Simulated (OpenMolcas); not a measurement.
**CHBrF− (SMILES F[CH-]Br): CPF/Ahlrichs_VDZ (electric field -0.01 a.u., field axis z)**

Aim: the energy difference between two shapes of CHBrF− at CPF/Ahlrichs_VDZ (electric field -0.01 a.u., field axis z), from 2 runs. 

Program for the calculation: OpenMolcas 26.06.

4 further runs of the same task are left out: 4 set aside as unsound or not needed.

## Step 1: The molecule

CHBrF−: 4 atoms, total charge -1, spin state singlet. SMILES: `F[CH-]Br`. The shape is that of a GFN2-xTB optimisation.

Bond lengths: F1–C2 1.430 Å, C2–Br3 2.064 Å, C2–H4 1.125 Å. Angles: F1–C2–Br3 104.4°, F1–C2–H4 101.8°, Br3–C2–H4 99.7°.

## Step 2: A single-point energy at CPF/Ahlrichs_VDZ (electric field -0.01 a.u., field axis z)

coord.xyz

```xyz
4

F     -0.295210    -1.007570     0.862400
C      0.332130    -0.350030    -0.242080
Br    -1.077140     1.006110    -0.900600
H      1.040210     0.351480     0.280280
```

run.input

```
&GATEWAY
 Coord
 coord.xyz
 Basis
 Ahlrichs_VDZ
 Group
 NoSym

&SEWARD

&FFPT
 Dipole
 Z 0.01

&SCF
 Charge
 -1
 PrOrbitals
 1 1

&MOTRA
 Frozen
 11

&GUGA
 Electrons
 30
 Spin
 1
 Inactive
 15
 Active
 0
 CIAll
 1

&CPF
 CPF
```

Started as:

```sh
$ export MOLCAS_MEM=1860
$ pymolcas run.input > run.log
```

Output:

```text
--- Start Module: gateway ---
[...]
--- Stop Module: gateway /rc=_RC_ALL_IS_WELL_ ---
[...]
      Basis functions           47
[...]
       Convergence after  16 Iterations
[...]
::    Total SCF energy                              -2709.7530405003
[...]
      Total spin, S                                     0.0000000000
[...]
      *** WARNING: Default frozen orbitals is overwritten by user input.
      *** Default values:  16
[...]
--- Start Module: guga ---
[...]
--- Stop Module: guga /rc=_RC_ALL_IS_WELL_ ---
--- Start Module: cpf ---
[...]
      Active orbitals                            0       0
[...]
      Spin quantum number                      0.0
[...]
     FINAL CPF ENERGY        -2710.12541292
     FINAL CORRELATION ENERGY   -0.37237242  REFERENCE ENERGY   -2709.75304050
[...]
      Total electronic charge=   52.000000
      Total            charge=   -1.000000
[...]
      Dipole Moment (debye):
      Origin of the operator (angstrom)=   -0.7715    0.5086   -0.5167
                   X= -2.1641E+00               Y=  3.4025E+00               Z= -7.1256E-01           Total=  4.0949E+00
      Quadrupole Moment (debye*angstrom):
[...]
--- Stop Module: cpf /rc=_RC_ALL_IS_WELL_ ---
[...]
```

It took 3.3 s on 1 thread of Arm Neoverse V2, shared host; peak memory 0.38 GiB.

## Step 3: The distorted shape

coord.xyz

```xyz
4

F     -0.249481    -1.002954     0.858296
C      0.318972    -0.382730    -0.231168
Br    -1.092531     0.981223    -0.898454
H      1.018088     0.372395     0.248353
```

run.input

```
&gateway
coord=coord.xyz
basis=Ahlrichs_VDZ
group=NoSym
&seward
&ffpt
dipole
Z 0.01
&scf
charge=-1
prorbitals=1 1
&motra
frozen=11
&guga
electrons=30
spin=1
inactive=15
active=0
ciall=1
&cpf
cpf
```

Started as:

```sh
$ export MOLCAS_MEM=1860
$ pymolcas run.input > run.log
```

Output:

```text
--- Start Module: gateway ---
[...]
--- Stop Module: gateway /rc=_RC_ALL_IS_WELL_ ---
[...]
      Basis functions           47
[...]
       Convergence after  16 Iterations
[...]
::    Total SCF energy                              -2709.7489073705
[...]
      Total spin, S                                     0.0000000000
[...]
      *** WARNING: Default frozen orbitals is overwritten by user input.
      *** Default values:  16
[...]
--- Start Module: guga ---
[...]
--- Stop Module: guga /rc=_RC_ALL_IS_WELL_ ---
--- Start Module: cpf ---
[...]
      Active orbitals                            0       0
[...]
      Spin quantum number                      0.0
[...]
     FINAL CPF ENERGY        -2710.11939682
     FINAL CORRELATION ENERGY   -0.37048945  REFERENCE ENERGY   -2709.74890737
[...]
      Total electronic charge=   52.000000
      Total            charge=   -1.000000
[...]
      Dipole Moment (debye):
      Origin of the operator (angstrom)=   -0.7763    0.4883   -0.5150
                   X= -2.1907E+00               Y=  3.1489E+00               Z= -5.0510E-01           Total=  3.8691E+00
      Quadrupole Moment (debye*angstrom):
[...]
--- Stop Module: cpf /rc=_RC_ALL_IS_WELL_ ---
[...]
```

Run time: 3.3 s. Hardware: 1 thread of Arm Neoverse V2, shared host; peak memory 0.38 GiB.

## Step 4: Outcome

At CPF/Ahlrichs_VDZ (electric field -0.01 a.u., field axis z), 11 core orbitals frozen:

| quantity | value |
| --- | --- |
| first shape: total energy | -2710.12541 Eh |
| first shape: HOMO–LUMO gap (to an unbound level, set by the basis) | 12.47 eV |
| first shape: correlation energy (11 core orbitals frozen) | -372.4 mEh |
| distorted shape: total energy | -2710.11940 Eh |
| distorted shape: HOMO–LUMO gap (to an unbound level, set by the basis) | 12.49 eV |
| distorted shape: correlation energy (11 core orbitals frozen) | -370.5 mEh |
| energy change with the atoms displaced | 0.164 eV |

In words: With the atoms displaced the energy rises by 0.16 eV (3.8 kcal/mol). The first shape isn't relaxed at this level, so the change isn't measured from a minimum. Mulliken charges (first shape) of the mean-field density run from -0.54 on F1 to +0.02 on H4.
